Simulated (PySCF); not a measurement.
# C₆H₁₀O: runs on many settings, part 2 of 2

PySCF 2.14.0. Atoms count from 0.

## 6. J couplings: BHandHLYP/Sadlej pVTZ

What the job is given:

```
{"job": {"kind": "j", "xc": "BHandHLYP", "basis": "Sadlej pVTZ"}, "charge": 0, "multiplicity": 1}
C      0.569109    -2.550263    -0.350295
C      1.339436    -1.599063     0.165107
C      0.953841    -0.219845     0.430231
C      1.822202     0.645055     0.950481
C     -0.457241     0.187470     0.095004
O     -0.681195     1.541800     0.403601
C     -1.986101     1.955432     0.104034
H      0.943295    -3.546734    -0.512362
H     -0.456103    -2.381684    -0.631392
H      2.363584    -1.834497     0.426109
H      2.830861     0.352562     1.189134
H      1.541454     1.663271     1.147052
H     -0.640746     0.013491    -0.979399
H     -1.162442    -0.446854     0.659542
H     -2.051368     3.006710     0.377650
H     -2.729468     1.382873     0.674839
H     -2.206115     1.842306    -0.965968
```

Method: BHandHLYP/Sadlej pVTZ indirect spin-spin coupling, non-relativistic, gas phase.

The log of the run:

```text
coarse grid: 13808 points
cycle   1  E = -309.6139096428  dE =  1.063e+00  |g| = 5.422e-01  |ddm| = 7.023e+01
cycle   2  E = -309.6143253393  dE = -4.157e-04  |g| = 5.925e-01  |ddm| = 6.129e+00
cycle   3  E = -309.6804471714  dE = -6.612e-02  |g| = 6.674e-02  |ddm| = 2.680e+00
cycle   4  E = -309.6812620534  dE = -8.149e-04  |g| = 2.776e-02  |ddm| = 1.174e+00
cycle   5  E = -309.6814671619  dE = -2.051e-04  |g| = 5.621e-03  |ddm| = 6.475e-01
cycle   6  E = -309.6814747432  dE = -7.581e-06  |g| = 2.210e-03  |ddm| = 7.160e-02
final grid: 132176 points
cycle   7  E = -309.6960299576  dE = -2.232e-05  |g| = 3.400e-03  |ddm| = 1.035e+00
cycle   8  E = -309.6960298099  dE =  1.477e-07  |g| = 3.632e-03  |ddm| = 1.305e-01
cycle   9  E = -309.6960332072  dE = -3.397e-06  |g| = 4.458e-04  |ddm| = 3.761e-02
cycle  10  E = -309.6960332543  dE = -4.718e-08  |g| = 1.297e-04  |ddm| = 5.097e-03
cycle  11  E = -309.6960332588  dE = -4.437e-09  |g| = 3.559e-05  |ddm| = 2.157e-03
cycle  12  E = -309.6960332590  dE = -2.567e-10  |g| = 1.044e-05  |ddm| = 3.747e-04
converged SCF energy = -309.6960332590

Indirect spin-spin couplings (Hz)
  i      j    bonds     total        FC       PSO       DSO        SD
  0 C    1 C    1     85.924    95.411    -9.642     0.154         -
  0 C    2 C    2     -5.777    -5.767     0.014    -0.025         -
  0 C    3 C    3     10.195     9.676     0.614    -0.094         -
  0 C    4 C    3      4.854     4.828    -0.009     0.035         -
  0 C    7 H    1    166.929   166.279     0.043     0.607         -
  0 C    8 H    1    161.538   160.866    -0.011     0.683         -
  0 C    9 H    2     -4.445    -2.655    -1.286    -0.504         -
  0 C   10 H    4     -3.009    -3.029     0.314    -0.294         -
  0 C   11 H    4     -1.873    -1.840     0.338    -0.371         -
  0 C   12 H    4     -1.850    -1.824    -0.198     0.172         -
  0 C   13 H    4     -1.857    -1.831    -0.197     0.171         -
  1 C    2 C    1     68.934    71.322    -2.655     0.267         -
  1 C    3 C    2     -3.113    -3.157     0.065    -0.022         -
  1 C    4 C    2      5.077     5.174    -0.127     0.031         -
  1 C    5 O    3     -2.052    -2.105     0.022     0.031         -
  1 C    7 H    2     -6.171    -4.289    -1.381    -0.501         -
  1 C    8 H    2     -6.757    -4.815    -1.464    -0.477         -
  1 C    9 H    1    159.471   158.788    -0.235     0.918         -
  1 C   10 H    3     11.493    11.546    -0.122     0.070         -
  1 C   11 H    3     15.023    15.241     0.239    -0.457         -
  1 C   12 H    3      3.115     3.234    -0.172     0.054         -
  1 C   13 H    3      3.115     3.233    -0.172     0.054         -
  1 C   14 H    5      0.196     0.269     0.176    -0.249         -
  2 C    3 C    1     88.763    98.152    -9.597     0.208         -
  2 C    4 C    1     58.092    59.321    -1.523     0.294         -
  2 C    5 O    2     -7.792    -7.976     0.211    -0.027         -
  2 C    6 C    3      5.658     5.712     0.024    -0.078         -
  2 C    7 H    3     13.590    13.824     0.189    -0.423         -
  2 C    8 H    3      9.469     9.558    -0.131     0.042         -
  2 C    9 H    2      0.216     0.850    -0.505    -0.129         -
  2 C   10 H    2     -5.701    -3.760    -1.560    -0.381         -
  2 C   11 H    2     -7.946    -6.033    -1.580    -0.333         -
  2 C   12 H    2     -9.497    -9.450    -0.132     0.084         -
  2 C   13 H    2     -9.509    -9.462    -0.132     0.085         -
  2 C   14 H    4      0.761     0.869     0.191    -0.299         -
  2 C   15 H    4     -0.337    -0.259     0.130    -0.208         -
  2 C   16 H    4     -0.336    -0.259     0.130    -0.208         -
  3 C    4 C    2     -2.670    -2.454    -0.202    -0.014         -
  3 C    5 O    3     -5.826    -5.891     0.091    -0.027         -
  3 C    6 C    4     -0.295    -0.239     0.016    -0.072         -
  3 C    7 H    4     -3.182    -3.179     0.332    -0.335         -
  3 C    8 H    4     -3.623    -3.617     0.321    -0.328         -
  3 C    9 H    3      6.762     6.982    -0.262     0.041         -
  3 C   10 H    1    163.498   162.892    -0.095     0.701         -
  3 C   11 H    1    168.712   168.247    -0.277     0.742         -
  3 C   12 H    3      6.254     6.461     0.154    -0.361         -
  3 C   13 H    3      6.243     6.449     0.154    -0.361         -
  3 C   14 H    5     -0.166    -0.086     0.101    -0.182         -
  4 C    5 O    1     17.901    18.028     0.015    -0.142         -
  4 C    6 C    2     -1.847    -1.562    -0.257    -0.028         -
  4 C    7 H    4     -0.842    -0.794     0.209    -0.257         -
  4 C    8 H    4     -0.217    -0.480    -0.149     0.412         -
  4 C    9 H    3      6.781     6.947     0.218    -0.383         -
  4 C   10 H    3      8.829     9.069     0.204    -0.444         -
  4 C   11 H    3      6.073     6.095    -0.044     0.021         -
  4 C   12 H    1    142.444   141.427    -0.130     1.148         -
  4 C   13 H    1    142.438   141.420    -0.129     1.147         -
  4 C   14 H    3     11.973    12.177     0.384    -0.588         -
  4 C   15 H    3      2.122     2.151    -0.042     0.014         -
  4 C   16 H    3      2.127     2.156    -0.043     0.014         -
  5 O    6 C    1     18.009    18.560    -0.438    -0.114         -
  5 O    7 H    5      0.167     0.110    -0.088     0.145         -
  5 O    9 H    4     -1.277    -1.342    -0.093     0.157         -
  5 O   10 H    4     -1.252    -1.249    -0.159     0.156         -
  5 O   11 H    4     -0.529    -0.332     0.100    -0.298         -
  5 O   12 H    2     -2.834    -2.468    -0.447     0.081         -
  5 O   13 H    2     -2.832    -2.465    -0.448     0.082         -
  5 O   14 H    2    -11.776   -11.169    -0.682     0.076         -
  5 O   15 H    2     -2.706    -2.240    -0.609     0.143         -
  5 O   16 H    2     -2.709    -2.244    -0.608     0.143         -
  6 C    9 H    5      0.396     0.470     0.204    -0.278         -
  6 C   12 H    3      2.144     2.164    -0.016    -0.003         -
  6 C   13 H    3      2.144     2.163    -0.016    -0.003         -
  6 C   14 H    1    149.658   148.849     0.064     0.746         -
  6 C   15 H    1    141.817   140.955     0.073     0.788         -
  6 C   16 H    1    141.757   140.896     0.073     0.788         -
  7 H    8 H    2     -3.750    -3.003     2.617    -3.364         -
  7 H    9 H    3     12.132    12.482     0.221    -0.571         -
  7 H   10 H    5      2.092     2.293     0.657    -0.859         -
  7 H   11 H    5      2.448     2.822     0.975    -1.348         -
  7 H   12 H    5      1.217     1.504     0.609    -0.896         -
  7 H   13 H    5      1.216     1.503     0.610    -0.897         -
  7 H   14 H    7     -0.239    -0.011     0.640    -0.867         -
  7 H   15 H    7     -0.168    -0.007     0.432    -0.593         -
  7 H   16 H    7     -0.167    -0.007     0.432    -0.592         -
  8 H    9 H    3     16.478    17.928     1.765    -3.216         -
  8 H   10 H    5      1.784     2.133     0.943    -1.292         -
  8 H   11 H    5      1.982     2.299     0.843    -1.161         -
  8 H   12 H    5      1.928     1.333    -1.529     2.123         -
  8 H   13 H    5      1.929     1.337    -1.520     2.112         -
  8 H   14 H    7     -0.171    -0.008     0.527    -0.689         -
  9 H   10 H    4     -1.229    -1.730    -1.172     1.674         -
  9 H   11 H    4     -2.207    -1.651     1.079    -1.634         -
  9 H   12 H    4     -1.942    -1.451     0.974    -1.465         -
  9 H   13 H    4     -1.942    -1.451     0.973    -1.463         -
  9 H   14 H    6     -0.156     0.099     0.717    -0.973         -
  9 H   15 H    6     -0.267    -0.019     0.657    -0.905         -
  9 H   16 H    6     -0.267    -0.019     0.657    -0.906         -
 10 H   11 H    2     -2.939    -2.139     2.496    -3.296         -
 10 H   12 H    4     -4.231    -3.712     1.137    -1.657         -
 10 H   13 H    4     -4.239    -3.719     1.137    -1.657         -
 10 H   14 H    6     -0.161     0.104     0.705    -0.969         -
 10 H   15 H    6     -0.247     0.061     0.809    -1.117         -
 10 H   16 H    6     -0.246     0.062     0.809    -1.117         -
 11 H   12 H    4     -4.171    -3.796     0.897    -1.272         -
 11 H   13 H    4     -4.172    -3.797     0.896    -1.271         -
 12 H   13 H    2    -14.924   -14.637     1.183    -1.470         -
 12 H   14 H    4     -0.820    -0.319     1.300    -1.801         -
 12 H   15 H    4      0.620     0.781     0.453    -0.614         -
 12 H   16 H    4      0.400    -0.032    -1.199     1.631         -
 13 H   14 H    4     -0.824    -0.323     1.300    -1.801         -
 13 H   15 H    4      0.390    -0.041    -1.195     1.626         -
 13 H   16 H    4      0.616     0.777     0.452    -0.613         -
 14 H   15 H    2    -12.831   -12.183     1.920    -2.568         -
 14 H   16 H    2    -12.832   -12.184     1.920    -2.568         -
 15 H   16 H    2     -9.795    -9.270     1.835    -2.360         -
```

Wall time 80 s (1 thread of Intel Xeon Platinum 8259CL at 2.50GHz, shared host); peak memory 1 GiB.

The run ended normally, but its values are not to be used for the molecule: the state lies near a triplet instability (lowest triplet Hessian root 0.044 Eh), which can inflate the couplings, so they are set aside. Its HOMO lies at -7.58 eV, against -6.75 eV in step 2 (PBE0/pcSseg-1), a different level, so the two don't compare directly.

## 7. Comparing the runs: NMR shifts

Shifts (ppm) of some atoms, chosen among heavy atoms and hydrogens apart, means over like atoms, with basis size and wall time:

| run | C3 | C0 | C4 | C6 | H11 | H12 | O5 | functions | time |
| --- | --- | --- | --- | --- | --- | --- | --- | --- | --- |
| PBE0/pcSseg-1 | 124.6 | 116.3 | 75.7 | 61.3 | 5.88 | 4.15 | 14.3 | 169 | 29 s |
| BP86/pcSseg-1 | 122.0 | 113.8 | 79.3 | 63.6 | 5.77 | 4.35 | 25.5 | 169 | 64 s |

## 8. Outcome

This closing draws on all 2 parts.

| quantity | value |
| --- | --- |
| ¹³C shifts against TMS (PBE0/pcSseg-1) | 149.3, 145.8, 124.6, 116.3, 75.7, 61.3 ppm |
| ¹H shifts against TMS (PBE0/pcSseg-1, means over atoms taken as alike) | 6.70, 5.88, 5.51, 5.26, 5.14, 4.15, 3.67 ppm |
| ¹⁷O shifts against H2O (PBE0/pcSseg-1) | 14.3 ppm |
| lowest singlet (PBE0/def2-SVPD) | 5.74 eV (216 nm), f = 0.088 |
| brightest single state of those computed | state 2, 5.86 eV, f = 0.483 |
| lowest triplet | 3.24 eV |
| range of the shift of O5 | 14.3 to 25.5 ppm |
| property runs in this session | 5, of which 0 failed and 2 gave unsound results |

Single values in the summary come from the first run of each kind that ended normally (PBE0/pcSseg-1; PBE0/def2-SVPD), which need not be the best level. The most deshielded hydrogen is H9 (hydrogen on an alkene CH), at 6.70 ppm: olefinic region. At PBE0/pcSseg-1: The widest tensor belongs to C2: span 230 ppm, with a paramagnetic part of -222 ppm. The first singlet state (HOMO−1→LUMO 0.80, HOMO→LUMO 0.19) lies at 5.74 eV and is bright; of the 6 states computed, the strongest absorption comes from state 2 at 5.86 eV. The lowest triplet lies 2.50 eV below the lowest singlet (triplets in Tamm-Dancoff, singlets in full TDDFT). Across the 2 runs the shift of O5 moves most, between 14.3 (PBE0/pcSseg-1) and 25.5 ppm (BP86/pcSseg-1).
